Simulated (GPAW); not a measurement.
Set up this calculation in GPAW 26.7.0, as an ASE script.

| Property | Result |
| --- | --- |
| Task | relaxation of cell and atoms |
| Functional | BLYP |
| Dispersion | D3M(BJ) |
| Potentials or basis | PAW data sets generated in the run's folder for this functional |
| Cutoff | 600 eV |
| Basis | pw |
| k mesh | 8 × 8 × 8 |
| Occupations | fermi-dirac, width 0.05 eV |
| Spin | no spin polarisation |
| Eigensolver | davidson |
| Maxiter | 150 |
| Optimizer | BFGS |
| Fmax | 0.02 eV/Å |
| Max steps | 60 |
| Convergence | density=1e-05 forces=0.0001 |

The structure of PtSe lies in PtSe.xyz:

```xyz
2
Lattice="0.0000000000 2.7984111300 2.7984111300 2.7984111300 0.0000000000 2.7984111300 2.7984111300 2.7984111300 0.0000000000" Properties=species:S:1:pos:R:3 pbc="T T T"
Pt     2.7984111300      2.7984111300      2.7984111300
Se     0.0000000000      0.0000000000      0.0000000000
```

The cell comes from a database or a generator and needn't be the stable form of this composition.

These files were run (other wordings do the same):

run.py

```python
from ase.calculators.mixing import SumCalculator
from ase.filters import FrechetCellFilter
from ase.io import read, write
from ase.optimize import BFGS
from dftd3.ase import DFTD3
from gpaw import GPAW, PW, setup_paths

setup_paths.insert(0, '.')

atoms = read('PtSe.xyz')

calc = GPAW(mode=PW(600),
            xc='BLYP',
            kpts={'size': (8, 8, 8), 'gamma': True},
            occupations={'name': 'fermi-dirac', 'width': 0.05},
            nbands=22,
            convergence={'density': 1e-05, 'forces': 0.0001},
            eigensolver='davidson',
            maxiter=150,
            txt='gpaw.txt')
atoms.calc = SumCalculator([calc, DFTD3(method='blyp', damping='d3bjm')])
opt = BFGS(FrechetCellFilter(atoms), trajectory='relax.traj', logfile='-')
done = opt.run(fmax=0.02, steps=60)
calc.write('gs.gpw')
write('result.traj', atoms)
print('Converged:', done)
print('Cell:', atoms.cell.cellpar().round(4))
print('Volume:', round(atoms.get_volume(), 4))
print(atoms.get_scaled_positions().round(5))
```

Potentials or basis: PAW data sets generated in the run's folder for this functional, pw.

The run is started by

```sh
$ gpaw-setup -f BLYP Pt Se
$ OMP_NUM_THREADS=1 python run.py
```

Results of the run:

- Relaxed volume: 18.19 Å³/atom
- Relaxed cell: a = 3.719 Å, b = 3.719 Å, c = 3.719 Å, α = 60.00°, β = 60.00°, γ = 60.00°
- Space group after relaxing (to 0.05 Å): Fm-3m (No. 225)
- Energy gained by relaxing: 225.5 meV/atom
- Ionic steps: 5
- Pressure after relaxing: -0.1 GPa
- Band gap on the k mesh: none (metal or under the smearing width)
- Dispersion energy per atom: -1.271 eV

Caveat: the real-space grid changes only in steps as the cell moves; the volume moved by over 15 % at a fixed basis, so the end points are rough; pairwise dispersion overbinds metals, which lowers pressure and volume.

Wall time 95 s on 1 thread of Arm Neoverse V1, on a shared host, peak memory 0.24 GiB.
